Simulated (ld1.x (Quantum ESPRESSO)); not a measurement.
**Pseudopotential generation for barium: TM, LDA (PW92)**

Do these settings give a usable potential? It is generated, then checked for transferability, scattering, ghosts and hardness.

Program: ld1.x (Quantum ESPRESSO) 7.5. Reference atom: LDA (PW92), scalar-relativistic, spherical and spin-unpolarised. All values are calculated.

**1. The design**

Typed settings, in words:

| Item | Value |
| --- | --- |
| element | barium (Ba, Z = 56) |
| type | norm-conserving Troullier–Martins (Kleinman–Bylander form) |
| frozen core | [Xe] |
| valence charge | 2 |
| reference configuration | 5d0 6s1 6p1 |
| partial waves | 6p (bound): rc 3.35 bohr; 5d (bound, empty): rc 3.30 bohr; 6s (bound): rc 3.60 bohr |
| local potential | the s channel |
| core correction | not asked for |

The nodes and maxima of the atom's own shells, from an earlier all-electron run, set the scale for the radii.

All-electron outer shells of the reference configuration (LDA (PW92), scalar-relativistic, ld1.x):

```
shell  level (eV)  outermost node (bohr)  outermost maximum (bohr)
   5s      -34.96                   0.80                      1.47
   5p      -19.93                   0.86                      1.67
   6s       -3.96                   1.96                      4.00
   5d       -2.98                   1.00                      2.46
   6p       -1.78                   2.34                      5.27
```

**2. The generation run**

File Ba.in:

```
 &input
   title='Ba', zed=56., rel=1, dft='PW', iswitch=3,
   config='[Xe] 5d0 6s1 6p1',
   nld=3, rlderiv=3.90, eminld=-2.0, emaxld=5.0, deld=0.02
 /
 &inputp
   pseudotype=2, tm=.true., lloc=0,
   nlcc=.false.,
   file_pseudopw='Ba.UPF', file_wfcaegen='ae.wfc', file_wfcncgen='nc.wfc', file_beta='beta', file_chi='chi'
 /
3
6P  2  1   1.00   0.00  3.35  3.35  0.0
5D  3  2   0.00   0.00  3.30  3.30  0.0
6S  1  0   1.00   0.00  3.60  3.60  0.0
 &test
   configts(1)='5d0 6s1 6p1'
 /
```

Command:

```sh
$ ld1.x < Ba.in > Ba.out
```

The output, Ba.out (without the banner and most projector matrices):

```text
     Program LD1 v.7.5
     --------------------------- All-electron run ----------------------------

     Ba
     scalar relativistic calculation

     atomic number is 56.00
     dft =PW   lsd =0 sic =0 latt =0  beta=0.20 tr2=1.0E-14
     Exchange-correlation= PW
                           (   1   4   0   0   0   0   0)
     mesh =1251 r(mesh) =  99.44933 a.u. xmin = -7.00 dx = 0.01250
     1 Ry =  13.60569312 eV, c = 137.03599908

     n l     nl                  e(Ry)          e(Ha)          e(eV)
     1 0     1S 1( 2.00)     -2735.7695     -1367.8848    -37222.0404
     2 0     2S 1( 2.00)      -432.5665      -216.2833     -5885.3676
     2 1     2P 1( 6.00)      -388.0981      -194.0491     -5280.3443
     3 0     3S 1( 2.00)       -91.3419       -45.6709     -1242.7695
     3 1     3P 1( 6.00)       -77.0845       -38.5422     -1048.7878
     4 0     4S 1( 2.00)       -17.9662        -8.9831      -244.4431
     4 1     4P 1( 6.00)       -13.3623        -6.6812      -181.8035
     3 2     3D 1(10.00)       -56.3207       -28.1603      -766.2818
     5 0     5S 1( 2.00)        -2.5697        -1.2848       -34.9625
     5 1     5P 1( 6.00)        -1.4649        -0.7325       -19.9315
     4 2     4D 1(10.00)        -6.6764        -3.3382       -90.8368
     5 2     5D 1( 0.00)        -0.2187        -0.1094        -2.9761
     6 0     6S 1( 1.00)        -0.2911        -0.1455        -3.9604
     6 1     6P 1( 1.00)        -0.1308        -0.0654        -1.7794

     final scf error:  3.9E-15 reached in  26 iterations

     Etot =  -16258.465521 Ry,   -8129.232761 Ha, -221207.692532 eV

     Ekin =   17159.840038 Ry,    8579.920019 Ha,  233471.517596 eV
     Encl =  -39348.451602 Ry,  -19674.225801 Ha, -535362.957359 eV
     Eh   =    6312.414934 Ry,    3156.207467 Ha,   85884.780455 eV
     Exc  =    -382.268891 Ry,    -191.134446 Ha,   -5201.033223 eV

     normalization and overlap integrals

     s(1S/1S) =  1.000000  <r> =   0.0256  <r2> =    0.0009  r(max) =   0.0164
     s(2S/2S) =  1.000000  <r> =   0.1098  <r2> =    0.0142  r(max) =   0.0930
     s(2P/2P) =  1.000000  <r> =   0.0962  <r2> =    0.0113  r(max) =   0.0742
     s(3S/3S) =  1.000000  <r> =   0.2924  <r2> =    0.0977  r(max) =   0.2657
     s(3P/3P) =  1.000000  <r> =   0.2903  <r2> =    0.0977  r(max) =   0.2624
     s(4S/4S) =  1.000000  <r> =   0.6742  <r2> =    0.5132  r(max) =   0.6217
     s(4P/4P) =  1.000000  <r> =   0.7160  <r2> =    0.5833  r(max) =   0.6535
     s(3D/3D) =  1.000000  <r> =   0.2667  <r2> =    0.0840  r(max) =   0.2148
     s(5S/5S) =  1.000000  <r> =   1.6338  <r2> =    3.0032  r(max) =   1.4728
     s(5P/5P) =  1.000000  <r> =   1.9153  <r2> =    4.1664  r(max) =   1.6689
     s(4D/4D) =  1.000000  <r> =   0.8010  <r2> =    0.7457  r(max) =   0.6957
     s(5D/5D) =  1.000000  <r> =   3.3530  <r2> =   13.5927  r(max) =   2.4587
     s(6S/6S) =  1.000000  <r> =   4.6190  <r2> =   24.1300  r(max) =   4.0034
     s(6P/6P) =  1.000000  <r> =   6.1750  <r2> =   43.2755  r(max) =   5.2706

     ------------------------ End of All-electron run ------------------------

     --------------------- Generating NC pseudopotential ---------------------

      Generating local pot.: lloc=0, matching radius rcloc =   3.6000

      Wfc   6P  rcut= 3.319  Using Troullier-Martins method

      Wfc   5D  rcut= 3.319  Using Troullier-Martins method

     ------------------- End of pseudopotential generation -------------------

     [... the all-electron block is printed once more ...]


     Computing logarithmic derivative in   3.88032
     Computing logarithmic derivative in   3.88032
     Computing the partial wave expansion
       no projector for channel:   0
     R is outside the sphere for l=    1 j= 0.00
     R is outside the sphere for l=    2 j= 0.00

     ---------------------- Testing the pseudopotential ----------------------

     Ba
     scalar relativistic calculation

     atomic number is 56.00   valence charge is  2.00
     dft =PW   lsd =0 sic =0 latt =0  beta=0.20 tr2=1.0E-14
     mesh =1251 r(mesh) =  99.44933 xmin = -7.00 dx = 0.01250

     n l     nl             e AE (Ry)        e PS (Ry)    De AE-PS (Ry)
     3 2     5D   1( 0.00)       -0.21874       -0.21874        0.00000
     1 0     6S   1( 1.00)       -0.29108       -0.29108        0.00000
     2 1     6P   1( 1.00)       -0.13078       -0.13078       -0.00000

     eps = 3.7E-15  iter =  9

     Etot =  -16258.465521 Ry,   -8129.232761 Ha, -221207.692532 eV
     Etotps =    -0.974224 Ry,      -0.487112 Ha,     -13.254992 eV

     Ekin =       0.398731 Ry,       0.199365 Ha,       5.425011 eV
     Encl =      -1.542732 Ry,      -0.771366 Ha,     -20.989944 eV
     Ehrt =       0.668506 Ry,       0.334253 Ha,       9.095484 eV
     Ecxc =      -0.388598 Ry,      -0.194299 Ha,      -5.287144 eV
     Epseu=      -0.110130 Ry,      -0.055065 Ha,      -1.498399 eV

     ---------------------- End of pseudopotential test ----------------------
```

Wall time 2.4 s (1 thread of Neoverse-N1, shared host). (Generation and the later configuration tests together.)

All-electron and pseudo partial waves u(r) = r·R(r), from the program's wave files:

| r (bohr) | 6p AE | 6p PS | 5d AE | 5d PS |
| --- | --- | --- | --- | --- |
| 0.180 | -0.0706 | 0.0146 | 0.1546 | 0.0014 |
| 0.360 | 0.0251 | 0.0534 | -0.0690 | 0.0108 |
| 0.540 | 0.1163 | 0.1025 | -0.2368 | 0.0347 |
| 0.720 | 0.0672 | 0.1451 | -0.2121 | 0.0764 |
| 0.900 | -0.0347 | 0.1684 | -0.0838 | 0.1356 |
| 1.080 | -0.1249 | 0.1693 | 0.0715 | 0.2083 |
| 1.260 | -0.1802 | 0.1533 | 0.2159 | 0.2879 |
| 1.440 | -0.1993 | 0.1303 | 0.3353 | 0.3666 |
| 1.620 | -0.1886 | 0.1084 | 0.4269 | 0.4372 |
| 1.800 | -0.1567 | 0.0921 | 0.4929 | 0.4947 |
| 1.980 | -0.1109 | 0.0831 | 0.5369 | 0.5366 |
| 2.160 | -0.0574 | 0.0817 | 0.5633 | 0.5631 |
| 2.340 | -0.0006 | 0.0886 | 0.5757 | 0.5759 |
| 2.520 | 0.0563 | 0.1048 | 0.5774 | 0.5777 |
| 2.700 | 0.1112 | 0.1316 | 0.5711 | 0.5713 |
| 2.880 | 0.1627 | 0.1682 | 0.5590 | 0.5591 |
| 3.060 | 0.2101 | 0.2107 | 0.5428 | 0.5428 |
| 3.240 | 0.2530 | 0.2530 | 0.5239 | 0.5239 |
| 3.420 | 0.2911 | 0.2911 | 0.5032 | 0.5032 |
| 3.600 | 0.3246 | 0.3246 | 0.4815 | 0.4815 |
| 3.780 | 0.3537 | 0.3537 | 0.4593 | 0.4593 |
| 3.960 | 0.3785 | 0.3785 | 0.4369 | 0.4369 |
| 4.140 | 0.3991 | 0.3991 | 0.4148 | 0.4148 |
| 4.320 | 0.4161 | 0.4161 | 0.3930 | 0.3930 |
| 4.500 | 0.4294 | 0.4294 | 0.3717 | 0.3717 |
| 4.680 | 0.4394 | 0.4394 | 0.3509 | 0.3509 |

**3. Configuration tests**

File Ba.test.in:

```
 &input
   title='Ba', zed=56., rel=1, dft='PW', iswitch=2,
   config='[Xe] 5d0 6s1 6p1'
 /
 &test
   file_pseudo='Ba.UPF', nconf=10,
   configts(1)='5d0 6s1 6p1',
   configts(2)='5d0 6s2 6p0',
   configts(3)='5d0 6s1 6p0',
   configts(4)='5d0 6s1.5 6p0',
   configts(5)='5d0 6s0 6p2',
   configts(6)='5d0 6s0 6p1',
   configts(7)='5d0.5 6s1.5 6p0',
   configts(8)='5d1 6s1 6p0',
   configts(9)='5d0 6s1 6p1', lsdts(9)=1,
   configts(10)='5d0 6s1 6p0', lsdts(10)=1
 /
```

Command:

```sh
$ ld1.x < Ba.test.in > Ba.test.out
```

Ba.test.out, the pseudopotential blocks:

```text
     ---------------------- Testing the pseudopotential ----------------------

     Ba
     scalar relativistic calculation

     atomic number is 56.00   valence charge is  2.00
     dft =PW   lsd =0 sic =0 latt =0  beta=0.20 tr2=1.0E-14
     mesh =1251 r(mesh) =  99.44933 xmin = -7.00 dx = 0.01250

     n l     nl             e AE (Ry)        e PS (Ry)    De AE-PS (Ry)
     3 2     5D   1( 0.00)       -0.21874       -0.21874        0.00000
     1 0     6S   1( 1.00)       -0.29108       -0.29108        0.00000
     2 1     6P   1( 1.00)       -0.13078       -0.13078       -0.00000

     eps = 3.7E-15  iter =  9

     Etot =  -16258.465521 Ry,   -8129.232761 Ha, -221207.692532 eV
     Etotps =    -0.974224 Ry,      -0.487112 Ha,     -13.254992 eV

     Ekin =       0.398731 Ry,       0.199365 Ha,       5.425011 eV
     Encl =      -1.542732 Ry,      -0.771366 Ha,     -20.989944 eV
     Ehrt =       0.668506 Ry,       0.334253 Ha,       9.095484 eV
     Ecxc =      -0.388598 Ry,      -0.194299 Ha,      -5.287144 eV
     Epseu=      -0.110130 Ry,      -0.055065 Ha,      -1.498399 eV

     ---------------------- End of pseudopotential test ----------------------

     ---------------------- Testing the pseudopotential ----------------------

     Ba
     [...]
     n l     nl             e AE (Ry)        e PS (Ry)    De AE-PS (Ry)
     3 2     5D   1( 0.00)       -0.15681       -0.16663        0.00982  !
     1 0     6S   1( 2.00)       -0.24604       -0.24902        0.00299
     2 1     6P   1( 0.00)       -0.09405       -0.09060       -0.00345

     eps = 4.3E-15  iter = 12

     Etot =  -16258.621398 Ry,   -8129.310699 Ha, -221209.813345 eV
     Etotps =    -1.133420 Ry,      -0.566710 Ha,     -15.420971 eV
     dEtot_ae =      -0.155877 Ry
     dEtot_ps =      -0.159196 Ry,   Delta E=       0.003320 Ry

     [...]
     ---------------------- End of pseudopotential test ----------------------

     ---------------------- Testing the pseudopotential ----------------------

     Ba
     [...]
     n l     nl             e AE (Ry)        e PS (Ry)    De AE-PS (Ry)
     3 2     5D   1( 0.00)       -0.53332       -0.53271       -0.00060
     1 0     6S   1( 1.00)       -0.57481       -0.57344       -0.00138
     2 1     6P   1( 0.00)       -0.37629       -0.37135       -0.00494

     eps = 2.2E-17  iter =  7

     Etot =  -16258.214314 Ry,   -8129.107157 Ha, -221204.274680 eV
     Etotps =    -0.724327 Ry,      -0.362163 Ha,      -9.854966 eV
     dEtot_ae =       0.251208 Ry
     dEtot_ps =       0.249897 Ry,   Delta E=       0.001310 Ry

     [...]
     ---------------------- End of pseudopotential test ----------------------

     ---------------------- Testing the pseudopotential ----------------------

     Ba
     [...]
     n l     nl             e AE (Ry)        e PS (Ry)    De AE-PS (Ry)
     3 2     5D   1( 0.00)       -0.33700       -0.34491        0.00791  !
     1 0     6S   1( 1.50)       -0.40546       -0.40800        0.00254
     2 1     6P   1( 0.00)       -0.22984       -0.22624       -0.00360

     eps = 2.3E-16  iter =  7

     Etot =  -16258.459034 Ry,   -8129.229517 Ha, -221207.604269 eV
     Etotps =    -0.969571 Ry,      -0.484785 Ha,     -13.191683 eV
     dEtot_ae =       0.006487 Ry
     dEtot_ps =       0.004653 Ry,   Delta E=       0.001834 Ry

     [...]
     ---------------------- End of pseudopotential test ----------------------

     ---------------------- Testing the pseudopotential ----------------------

     Ba
     [...]
     n l     nl             e AE (Ry)        e PS (Ry)    De AE-PS (Ry)
     3 2     5D   1( 0.00)       -0.27439       -0.24197       -0.03242  !
     1 0     6S   1( 0.00)       -0.32916       -0.31722       -0.01193  !
     2 1     6P   1( 2.00)       -0.16005       -0.15962       -0.00043

     eps = 5.5E-15  iter =  9

     Etot =  -16258.300732 Ry,   -8129.150366 Ha, -221205.450460 eV
     Etotps =    -0.814410 Ry,      -0.407205 Ha,     -11.080619 eV
     dEtot_ae =       0.164789 Ry
     dEtot_ps =       0.159814 Ry,   Delta E=       0.004976 Ry

     [...]
     ---------------------- End of pseudopotential test ----------------------

     ---------------------- Testing the pseudopotential ----------------------

     Ba
     [...]
     n l     nl             e AE (Ry)        e PS (Ry)    De AE-PS (Ry)
     3 2     5D   1( 0.00)       -0.59094       -0.54537       -0.04557  !
     1 0     6S   1( 0.00)       -0.61645       -0.59567       -0.02078  !
     2 1     6P   1( 1.00)       -0.41646       -0.41174       -0.00472

     eps = 4.8E-15  iter = 14

     Etot =  -16258.015489 Ry,   -8129.007744 Ha, -221201.569527 eV
     Etotps =    -0.531119 Ry,      -0.265560 Ha,      -7.226245 eV
     dEtot_ae =       0.450033 Ry
     dEtot_ps =       0.443105 Ry,   Delta E=       0.006928 Ry

     [...]
     ---------------------- End of pseudopotential test ----------------------

     ---------------------- Testing the pseudopotential ----------------------

     Ba
     [...]
     n l     nl             e AE (Ry)        e PS (Ry)    De AE-PS (Ry)
     3 2     5D   1( 0.50)       -0.12977       -0.15126        0.02149  !
     1 0     6S   1( 1.50)       -0.22955       -0.23021        0.00065
     2 1     6P   1( 0.00)       -0.08524       -0.07952       -0.00572  !

     eps = 4.0E-16  iter = 10

     Etot =  -16258.574111 Ry,   -8129.287055 Ha, -221209.169969 eV
     Etotps =    -1.093718 Ry,      -0.546859 Ha,     -14.880796 eV
     dEtot_ae =      -0.108590 Ry
     dEtot_ps =      -0.119494 Ry,   Delta E=       0.010905 Ry

     [...]
     ---------------------- End of pseudopotential test ----------------------

     ---------------------- Testing the pseudopotential ----------------------

     Ba
     [...]
     n l     nl             e AE (Ry)        e PS (Ry)    De AE-PS (Ry)
     3 2     5D   1( 1.00)       -0.10801       -0.12716        0.01915  !
     1 0     6S   1( 1.00)       -0.21590       -0.21097       -0.00493
     2 1     6P   1( 0.00)       -0.07846       -0.06890       -0.00956  !

     eps = 5.2E-15  iter = 15

     Etot =  -16258.522161 Ry,   -8129.261080 Ha, -221208.463154 eV
     Etotps =    -1.053185 Ry,      -0.526593 Ha,     -14.329312 eV
     dEtot_ae =      -0.056640 Ry
     dEtot_ps =      -0.078961 Ry,   Delta E=       0.022321 Ry

     [...]
     ---------------------- End of pseudopotential test ----------------------

     ---------------------- Testing the pseudopotential ----------------------

     Ba
     [...]
     n l     nl             e AE (Ry)        e PS (Ry)    De AE-PS (Ry)
     3 2     5D   1( 0.00)       -0.22747       -0.23886        0.01140  !
     1 0     6S   1( 1.00)       -0.30896       -0.31226        0.00331
     2 1     6P   1( 1.00)       -0.14555       -0.14611        0.00056
     3 2     5D   2( 0.00)       -0.18720       -0.12642       -0.06078  !
     1 0     6S   2( 0.00)       -0.24550       -0.20597       -0.03953  !
     2 1     6P   2( 0.00)       -0.09035       -0.07199       -0.01836  !

     eps = 2.2E-15  iter =  9

     Etot =  -16258.492289 Ry,   -8129.246144 Ha, -221208.056721 eV
     Etotps =    -1.007310 Ry,      -0.503655 Ha,     -13.705155 eV
     dEtot_ae =      -0.026767 Ry
     dEtot_ps =      -0.033086 Ry,   Delta E=       0.006319 Ry

     [...]
     ---------------------- End of pseudopotential test ----------------------

     ---------------------- Testing the pseudopotential ----------------------

     Ba
     [...]
     n l     nl             e AE (Ry)        e PS (Ry)    De AE-PS (Ry)
     3 2     5D   1( 0.00)       -0.54495       -0.55860        0.01364  !
     1 0     6S   1( 1.00)       -0.59265       -0.59661        0.00396
     2 1     6P   1( 0.00)       -0.39083       -0.38696       -0.00387
     3 2     5D   2( 0.00)       -0.51419       -0.45311       -0.06108  !
     1 0     6S   2( 0.00)       -0.54513       -0.50314       -0.04199  !
     2 1     6P   2( 0.00)       -0.34973       -0.32254       -0.02719  !

     eps = 2.4E-16  iter =  9

     Etot =  -16258.225694 Ry,   -8129.112847 Ha, -221204.429512 eV
     Etotps =    -0.740982 Ry,      -0.370491 Ha,     -10.081568 eV
     dEtot_ae =       0.239828 Ry
     dEtot_ps =       0.233242 Ry,   Delta E=       0.006585 Ry

     [...]
     ---------------------- End of pseudopotential test ----------------------
```

The tests as a table, with energies relative to 5d0 6s1 6p1. Spin-polarised rows fill open shells by Hund's rule and count from the unpolarised reference.

```tsv
valence configuration	charge	ΔE all-electron (eV)	error AE − PS (meV)
5d0 6s2 6p0	0	-2.121	+45
5d0 6s1 6p0	+1	3.418	+18
5d0 6s1.5 6p0	+0.5	0.088	+25
5d0 6s0 6p2	0	2.242	+68
5d0 6s0 6p1	+1	6.123	+94
5d0.5 6s1.5 6p0	0	-1.477	+148
5d1 6s1 6p0	0	-0.771	+304
5d0 6s1 6p1 (spin-polarised)	0	-0.364	+86
5d0 6s1 6p0 (spin-polarised)	+1	3.263	+90
```

**4. Scattering by logarithmic derivatives**

Taken from the files of the generation run. The phase is arctan(r·u′/u) with u = r·R, unwrapped, with energies in Ry. A pole is an energy at which the radial function vanishes at the test radius. The pseudo phase is shifted by a multiple of π to meet the all-electron one at the reference energy. Levels narrower than the energy grid can be missing from the poles. The last column is the largest difference on the grid between −1 and +1 Ry.

| channel | radius (bohr) | reference (Ry) | poles AE | poles PS | window around the reference with phases within 0.05 rad (Ry) | largest difference near zero (rad) |
| --- | --- | --- | --- | --- | --- | --- |
| s | 3.88 | -0.29 | 0.99 | 0.77, 2.75 | below 0.8 | 0.058 |
| p | 3.88 | -0.13 | -1.41, 1.77 | 1.32 | -1.2 to 0.2 | 0.136 |
| d | 3.88 | -0.22 | 0.15, 3.24 | 0.17, 4.48 | below 0.7 | 0.087 |

Phases (rad) along the scan:

| E (Ry) | p AE | p PS | d AE | d PS |
| --- | --- | --- | --- | --- |
| -2.00 | 1.337 | -1.679 | 1.376 | 1.377 |
| -1.52 | 0.191 | -1.765 | 1.340 | 1.343 |
| -1.04 | -1.788 | -1.822 | 1.269 | 1.273 |
| -0.56 | -1.911 | -1.921 | 1.005 | 1.014 |
| -0.08 | -2.224 | -2.224 | -1.320 | -1.315 |
| 0.40 | -3.747 | -3.883 | -1.689 | -1.664 |
| 0.88 | -4.474 | -4.558 | -1.894 | -1.807 |
| 1.36 | -4.641 | -4.723 | -2.648 | -2.041 |
| 1.84 | -4.722 | -4.835 | -4.276 | -3.025 |
| 2.32 | -4.785 | -5.006 | -4.559 | -4.241 |
| 2.80 | -4.859 | -5.769 | -4.658 | -4.504 |
| 3.28 | -5.000 | -7.385 | -4.717 | -4.603 |
| 3.76 | -5.646 | -7.655 | -4.766 | -4.658 |
| 4.24 | -7.377 | -7.746 | -4.824 | -4.697 |
| 4.72 | -7.664 | -7.794 | -4.922 | -4.728 |

**5. Plane-wave convergence, by spherical Bessel functions**

A separate test, outside the generator: the pseudo-atom's Hamiltonian at the reference potential is diagonalised in spherical Bessel functions j_l(qr) that vanish at 20 bohr, with q² up to the cutoff.

All-electron valence levels (Ry): 6p -0.1308, 5d -0.2187, 6s -0.2911. The lowest levels of each channel (Ry) by cutoff; the last column sums, over occupied levels, occupation times the distance from the level at 400 Ry. A positive value at high cutoff is not a bound level.

| cutoff (Ry) | p #1 | p #2 | d #1 | s #1 | f #1 | Σ f·Δε (mRy) |
| --- | --- | --- | --- | --- | --- | --- |
| 8 | -0.4202 | -0.0410 | -0.2123 | -0.2909 | 0.0623 | 90.0 |
| 10 | -0.8592 | -0.0904 | -0.2174 | -0.2909 | 0.0623 | 40.5 |
| 12 | -1.2813 | -0.1117 | -0.2186 | -0.2910 | 0.0623 | 19.1 |
| 15 | -1.6946 | -0.1226 | -0.2187 | -0.2911 | 0.0623 | 8.1 |
| 18 | -1.8875 | -0.1263 | -0.2187 | -0.2911 | 0.0623 | 4.5 |
| 21 | -2.0301 | -0.1288 | -0.2187 | -0.2911 | 0.0623 | 2.0 |
| 25 | -2.1345 | -0.1305 | -0.2187 | -0.2911 | 0.0623 | 0.3 |
| 30 | -2.1498 | -0.1307 | -0.2187 | -0.2911 | 0.0623 | 0.0 |
| 35 | -2.1505 | -0.1307 | -0.2187 | -0.2911 | 0.0623 | 0.0 |
| 400 | -2.1527 | -0.1308 | -0.2187 | -0.2911 | 0.0623 | 0.0 |

The sum stays within 10 mRy from 15 Ry and within 1 mRy from 25 Ry. The sum leaves out empty levels, which can need more. Ghost test: ghost state, bound below the all-electron valence or empty levels of the same l: p at -29.3 eV.

**6. Summary of results**

| quantity | value |
| --- | --- |
| cutoffs for 10 and 1 mRy, occupied levels | 15 Ry and 25 Ry |
| bound ghosts | p at -29.29 eV |
| largest test error (AE − PS), unpolarised tests | +304 meV, for 5d1 6s1 6p0 |
| largest phase difference near zero energy, channels read | 0.136 rad |

A bound ghost (p) makes it unfit for use: electrons can fall into a state that the atom doesn't have. The worst unpolarised test, 5d1 6s1 6p0, is off by 304 meV on 0.8 eV; by total energies transferability rates as poor. By its cutoff, 15 Ry for the looser tolerance, it is soft on the atom at that tolerance. The slowest occupied level is 6p: taken alone it needs 25 Ry to come within 1 mRy, against 6 Ry or less for 6s. Near zero energy the largest phase difference among the channels read is 0.14 rad, in the p channel. These are tests on the free atom; a crystal test is still owed.
